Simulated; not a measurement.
# Filling a jellium sphere with rs = 3.38 bohr, 24 to 28 electrons, part 2 of 2

a radial solver, non-relativistic spin-polarised Kohn-Sham, PBE, spherically averaged shells. Earlier steps stand in the parts before.

## Step 5: 27 electrons

Candidate: add 1f up. Settings:

```ini
kind = jellium
xc = PBE
rs = 3.38  # bohr
electrons = 27
background = 27  # e
configuration = 1s2 1p6 1d10 2s2 1f(up 7, down 0)
```

Main fields of the result record, rounded:

```text
{
  "status": "converged",
  "energy_total [hartree]": -1.77948195,
  "energy_kinetic [hartree]": 2.407728,
  "energy_external [hartree]": -84.94974,
  "energy_hartree [hartree]": 41.88027,
  "energy_xc [hartree]": -4.253835,
  "energy_background [hartree]": 43.13609,
  "orbitals [level, occupation, hartree, mean radius in bohr]": [
    ["1s up", 1, -0.238138, 6.31174],
    ["1p up", 3, -0.205717, 7.43138],
    ["1d up", 5, -0.164314, 8.18375],
    ["2s up", 1, -0.142704, 6.50433],
    ["1f up", 7, -0.115258, 8.83153],
    ["1s down", 1, -0.23232, 5.72757],
    ["1p down", 3, -0.192917, 7.01986],
    ["1d down", 5, -0.146501, 7.93464],
    ["2s down", 1, -0.13214, 6.78706]
  ],
  "r2_mean [bohr^2]": 66.41198,
  "mag [bohr magneton]": 7,
  "err": 3.1e-10,
  "spill_out [electrons]": 3.843204
}
```

Candidate: add 1f down. Changed: configuration = 1s2 1p6 1d10 2s2 1f(up 6, down 1).

Result:

```text
{
  "status": "converged",
  "energy_total [hartree]": -1.76170477,
  "energy_kinetic [hartree]": 2.402965,
  "energy_external [hartree]": -84.9358,
  "energy_hartree [hartree]": 41.867,
  "energy_xc [hartree]": -4.231967,
  "energy_background [hartree]": 43.13609,
  "orbitals [level, occupation, hartree, mean radius in bohr]": [
    ["1s up", 1, -0.237926, 6.22303],
    ["1p up", 3, -0.204557, 7.38128],
    ["1d up", 5, -0.162578, 8.15859],
    ["2s up", 1, -0.142508, 6.5514],
    ["1f up", 6, -0.113217, 8.82434],
    ["1s down", 1, -0.233816, 5.80955],
    ["1p down", 3, -0.195516, 7.09227],
    ["1d down", 5, -0.150035, 7.98516],
    ["2s down", 1, -0.135109, 6.75382],
    ["1f down", 1, -0.098526, 8.74903]
  ],
  "r2_mean [bohr^2]": 66.46489,
  "mag [bohr magneton]": 5,
  "err": 1.4e-09,
  "spill_out [electrons]": 3.854801
}
```

Candidate: add 2p up. Changed: configuration = 1s2 1p6 1d10 2s2 1f(up 6, down 0) 2p(up 1, down 0).

Result:

```text
{
  "status": "converged",
  "energy_total [hartree]": -1.74870503,
  "energy_kinetic [hartree]": 2.398293,
  "energy_external [hartree]": -84.8575,
  "energy_hartree [hartree]": 41.79635,
  "energy_xc [hartree]": -4.221941,
  "energy_background [hartree]": 43.13609,
  "orbitals [level, occupation, hartree, mean radius in bohr]": [
    ["1s up", 1, -0.240924, 6.3553],
    ["1p up", 3, -0.208935, 7.42455],
    ["1d up", 5, -0.16745, 8.18339],
    ["2s up", 1, -0.143676, 6.616],
    ["1f up", 6, -0.118388, 8.83557],
    ["2p up", 1, -0.0877488, 7.98249],
    ["1s down", 1, -0.230516, 6.0379],
    ["1p down", 3, -0.195037, 7.1857],
    ["1d down", 5, -0.150717, 7.99841],
    ["2s down", 1, -0.130336, 6.62471]
  ],
  "r2_mean [bohr^2]": 66.80937,
  "mag [bohr magneton]": 7,
  "err": 2.5e-10,
  "spill_out [electrons]": 4.030935
}
```

The cation, at the same background. Changed: electrons = 26, configuration = 1s2 1p6 1d10 2s2 1f(up 6, down 0).

Result:

```text
{
  "status": "converged",
  "energy_total [hartree]": -1.6206001,
  "energy_kinetic [hartree]": 2.350961,
  "energy_external [hartree]": -82.47038,
  "energy_hartree [hartree]": 39.47117,
  "energy_xc [hartree]": -4.108451,
  "energy_background [hartree]": 43.13609,
  "orbitals [level, occupation, hartree, mean radius in bohr]": [
    ["1s up", 1, -0.328139, 6.28659],
    ["1p up", 3, -0.295474, 7.35912],
    ["1d up", 5, -0.253267, 8.079],
    ["2s up", 1, -0.229695, 6.36003],
    ["1f up", 6, -0.202936, 8.68572],
    ["1s down", 1, -0.322496, 5.77822],
    ["1p down", 3, -0.283759, 7.00846],
    ["1d down", 5, -0.237178, 7.86598],
    ["2s down", 1, -0.22043, 6.6112]
  ],
  "r2_mean [bohr^2]": 64.19326,
  "mag [bohr magneton]": 6,
  "err": 8.8e-10,
  "spill_out [electrons]": 3.214243
}
```

The anion, at the same background. Changed: electrons = 28, configuration = 1s2 1p6 1d10 2s2 1f(up 7, down 1).

Result:

```text
{
  "status": "converged",
  "energy_total [hartree]": -1.83240782,
  "energy_kinetic [hartree]": 2.448017,
  "energy_external [hartree]": -87.32329,
  "energy_hartree [hartree]": 44.27366,
  "energy_xc [hartree]": -4.366889,
  "energy_background [hartree]": 43.13609,
  "orbitals [level, occupation, hartree, mean radius in bohr]": [
    ["1s up", 1, -0.151307, 6.23734],
    ["1p up", 3, -0.118087, 7.44682],
    ["1d up", 5, -0.0768344, 8.26456],
    ["2s up", 1, -0.0586465, 6.72167],
    ["1f up", 7, -0.0287408, 8.99093],
    ["1s down", 1, -0.147018, 5.75154],
    ["1p down", 3, -0.107973, 7.098],
    ["1d down", 5, -0.0625866, 8.05596],
    ["2s down", 1, -0.049967, 6.95267],
    ["1f down", 1, -0.0120327, 8.91569]
  ],
  "r2_mean [bohr^2]": 68.9162,
  "mag [bohr magneton]": 6,
  "err": 1.8e-10,
  "spill_out [electrons]": 4.575311
}
```

| candidate | configuration | above the lowest (eV) |
| --- | --- | --- |
| add 1f up | 1s2 1p6 1d10 2s2 1f(up 7, down 0) | lowest |
| add 1f down | 1s2 1p6 1d10 2s2 1f(up 6, down 1) | 0.484 |
| add 2p up | 1s2 1p6 1d10 2s2 1f(up 6, down 0) 2p(up 1, down 0) | 0.837 |

Lowest: 1s2 1p6 1d10 2s2 1f(up 7, down 0).

## Step 6: 28 electrons

Candidate: add 1f down. Settings:

```ini
kind = jellium
xc = PBE
rs = 3.38  # bohr
electrons = 28
background = 28  # e
configuration = 1s2 1p6 1d10 2s2 1f(up 7, down 1)
```

Main fields of the result record, rounded:

```text
{
  "status": "converged",
  "energy_total [hartree]": -1.84005281,
  "energy_kinetic [hartree]": 2.496559,
  "energy_external [hartree]": -90.29082,
  "energy_hartree [hartree]": 44.52758,
  "energy_xc [hartree]": -4.404931,
  "energy_background [hartree]": 45.83156,
  "orbitals [level, occupation, hartree, mean radius in bohr]": [
    ["1s up", 1, -0.239035, 6.27388],
    ["1p up", 3, -0.206212, 7.45415],
    ["1d up", 5, -0.165055, 8.2327],
    ["2s up", 1, -0.145803, 6.57105],
    ["1f up", 7, -0.116579, 8.89092],
    ["1s down", 1, -0.234378, 5.78199],
    ["1p down", 3, -0.195738, 7.11094],
    ["1d down", 5, -0.150506, 8.02911],
    ["2s down", 1, -0.137192, 6.81793],
    ["1f down", 1, -0.0995622, 8.80267]
  ],
  "r2_mean [bohr^2]": 67.91463,
  "mag [bohr magneton]": 6,
  "err": 6.8e-10,
  "spill_out [electrons]": 3.921393
}
```

Candidate: add 2p up. Changed: configuration = 1s2 1p6 1d10 2s2 1f(up 7, down 0) 2p(up 1, down 0).

Result:

```text
{
  "status": "converged",
  "energy_total [hartree]": -1.82933399,
  "energy_kinetic [hartree]": 2.493223,
  "energy_external [hartree]": -90.21886,
  "energy_hartree [hartree]": 44.46193,
  "energy_xc [hartree]": -4.397193,
  "energy_background [hartree]": 45.83156,
  "orbitals [level, occupation, hartree, mean radius in bohr]": [
    ["1s up", 1, -0.241747, 6.40843],
    ["1p up", 3, -0.210288, 7.49577],
    ["1d up", 5, -0.169592, 8.25566],
    ["2s up", 1, -0.146608, 6.63328],
    ["1f up", 7, -0.121388, 8.90069],
    ["2p up", 1, -0.0907715, 7.95726],
    ["1s down", 1, -0.230548, 6.02213],
    ["1p down", 3, -0.194884, 7.21333],
    ["1d down", 5, -0.150903, 8.04679],
    ["2s down", 1, -0.13224, 6.678]
  ],
  "r2_mean [bohr^2]": 68.21592,
  "mag [bohr magneton]": 8,
  "err": 1e-09,
  "spill_out [electrons]": 4.087985
}
```

Candidate: add 2p down. Changed: configuration = 1s2 1p6 1d10 2s2 1f(up 7, down 0) 2p(up 0, down 1).

Result:

```text
{
  "status": "converged",
  "energy_total [hartree]": -1.82058021,
  "energy_kinetic [hartree]": 2.497003,
  "energy_external [hartree]": -90.21631,
  "energy_hartree [hartree]": 44.45851,
  "energy_xc [hartree]": -4.391338,
  "energy_background [hartree]": 45.83156,
  "orbitals [level, occupation, hartree, mean radius in bohr]": [
    ["1s up", 1, -0.238276, 6.57685],
    ["1p up", 3, -0.208509, 7.56559],
    ["1d up", 5, -0.168599, 8.25683],
    ["2s up", 1, -0.1414, 6.43883],
    ["1f up", 7, -0.120415, 8.87336],
    ["1s down", 1, -0.235163, 5.86091],
    ["1p down", 3, -0.19749, 7.13118],
    ["1d down", 5, -0.152512, 8.05472],
    ["2s down", 1, -0.13714, 6.92351],
    ["2p down", 1, -0.0825097, 8.10325]
  ],
  "r2_mean [bohr^2]": 68.22575,
  "mag [bohr magneton]": 6,
  "err": 1.2e-09,
  "spill_out [electrons]": 4.072564
}
```

Candidate: move 1f down to 2p up: the same state as a run above.

The cation, at the same background. Changed: electrons = 27, configuration = 1s2 1p6 1d10 2s2 1f(up 7, down 0).

Result:

```text
{
  "status": "converged",
  "energy_total [hartree]": -1.69831376,
  "energy_kinetic [hartree]": 2.447242,
  "energy_external [hartree]": -87.76035,
  "energy_hartree [hartree]": 42.066,
  "energy_xc [hartree]": -4.282759,
  "energy_background [hartree]": 45.83156,
  "orbitals [level, occupation, hartree, mean radius in bohr]": [
    ["1s up", 1, -0.32835, 6.34025],
    ["1p up", 3, -0.296239, 7.43337],
    ["1d up", 5, -0.254877, 8.15542],
    ["2s up", 1, -0.232223, 6.38423],
    ["1f up", 7, -0.205488, 8.75765],
    ["1s down", 1, -0.322145, 5.75242],
    ["1p down", 3, -0.28308, 7.02852],
    ["1d down", 5, -0.236773, 7.91198],
    ["2s down", 1, -0.221753, 6.68087]
  ],
  "r2_mean [bohr^2]": 65.69008,
  "mag [bohr magneton]": 7,
  "err": 7.7e-10,
  "spill_out [electrons]": 3.283494
}
```

The anion, at the same background. Changed: electrons = 29, configuration = 1s2 1p6 1d10 2s2 1f(up 7, down 2).

Result:

```text
{
  "status": "converged",
  "energy_total [hartree]": -1.89831025,
  "energy_kinetic [hartree]": 2.53554,
  "energy_external [hartree]": -92.73168,
  "energy_hartree [hartree]": 46.98781,
  "energy_xc [hartree]": -4.521535,
  "energy_background [hartree]": 45.83156,
  "orbitals [level, occupation, hartree, mean radius in bohr]": [
    ["1s up", 1, -0.15298, 6.2],
    ["1p up", 3, -0.119367, 7.46693],
    ["1d up", 5, -0.0783354, 8.30932],
    ["2s up", 1, -0.0621507, 6.77834],
    ["1f up", 7, -0.0307573, 9.04264],
    ["1s down", 1, -0.149617, 5.80157],
    ["1p down", 3, -0.11127, 7.18338],
    ["1d down", 5, -0.0669569, 8.14335],
    ["2s down", 1, -0.0552371, 6.97568],
    ["1f down", 2, -0.0174643, 8.9829]
  ],
  "r2_mean [bohr^2]": 70.35657,
  "mag [bohr magneton]": 5,
  "err": 4.8e-10,
  "spill_out [electrons]": 4.647449
}
```

| candidate | configuration | above the lowest (eV) |
| --- | --- | --- |
| add 1f down | 1s2 1p6 1d10 2s2 1f(up 7, down 1) | lowest |
| add 2p up | 1s2 1p6 1d10 2s2 1f(up 7, down 0) 2p(up 1, down 0) | 0.292 |
| add 2p down | 1s2 1p6 1d10 2s2 1f(up 7, down 0) 2p(up 0, down 1) | 0.530 |
| move 1f down to 2p up | 1s2 1p6 1d10 2s2 1f(up 7, down 0) 2p(up 1, down 0) | 0.292 |

Lowest: 1s2 1p6 1d10 2s2 1f(up 7, down 1).

From the same record, its empty bound levels (hartree) and its density (bohr, e/bohr³):

```text
empty: [["2p up", -0.087359], ["1g up", -0.06243], ["2d up", -0.035112], ["2p down", -0.079895], ["1g down", -0.044415], ["2d down", -0.027254]]
r: [0.3296, 1.158, 1.986, 2.815, 3.643, 4.471, 5.3, 6.128, 6.956, 7.785, 8.613, 9.441, 10.27, 11.1, 11.93, 12.75, 13.58, 14.41, 15.24, 16.07]
n: [0.008302, 0.00779, 0.006908, 0.006014, 0.005473, 0.005482, 0.005976, 0.006639, 0.007016, 0.006695, 0.005548, 0.003871, 0.002237, 0.001096, 0.0004856, 0.0002068, 8.507e-05, 3.449e-05, 1.38e-05, 5.472e-06]
```

## Step 7: Collected

| N | configuration | unpaired | E/N (eV) | ionisation (eV) | affinity (eV) | second difference (eV) | spill-out (e) |
| --- | --- | --- | --- | --- | --- | --- | --- |
| 24 | 1s2 1p6 1d10 2s2 1f(up 4, down 0) | 4 | -1.770 | 4.03 | 1.64 | -0.130 | 3.63 |
| 25 | 1s2 1p6 1d10 2s2 1f(up 5, down 0) | 5 | -1.774 | 4.14 | 1.76 | -0.119 | 3.70 |
| 26 | 1s2 1p6 1d10 2s2 1f(up 6, down 0) | 6 | -1.782 | 4.24 | 1.87 | -0.110 | 3.77 |
| 27 | 1s2 1p6 1d10 2s2 1f(up 7, down 0) | 7 | -1.793 | 4.32 | 1.44 | 0.443 | 3.84 |
| 28 | 1s2 1p6 1d10 2s2 1f(up 7, down 1) | 6 | -1.788 | 3.86 | 1.59 | - | 3.92 |

The second difference is E(N+1) + E(N-1) - 2E(N) of neutral clusters.

Density of N = 28:

r (bohr), 1000 × density and a bar:
```
     0.33       8.30 ##############################
     1.57       7.37 ###########################
     2.81       6.01 ######################
     4.06       5.41 ####################
     5.30       5.98 ######################
     6.54       6.89 #########################
     7.79       6.70 ########################
     9.03       4.74 #################
    10.27       2.24 ########
    11.51       0.74 ###
    12.75       0.21 #
    14.00       0.05 
    15.24       0.01 
    16.48       0.00
```

## Step 8: Summary of results

The summary covers parts 1 to 2.

| quantity | value |
| --- | --- |
| closed shells at N | none in this range |
| largest second difference | 0.443 eV at N = 27 (of N = 24 to 27) |
| most unpaired electrons | 7 at N = 27 |
| ionisation energies | 3.86 to 4.32 eV |
| configuration at N = 28 | 1s2 1p6 1d10 2s2 1f(up 7, down 1) |

No closed-shell configuration falls in this range; the second difference peaks at N = 27, where a shell is half full. The largest moment in range is 7, first at N = 27: exchange favours parallel spins in open shells. The ions keep the filling of the neutral cluster, less or plus one electron, without a search of their own. Spherical averaging forbids deformation, and the greedy search can miss a lower configuration.
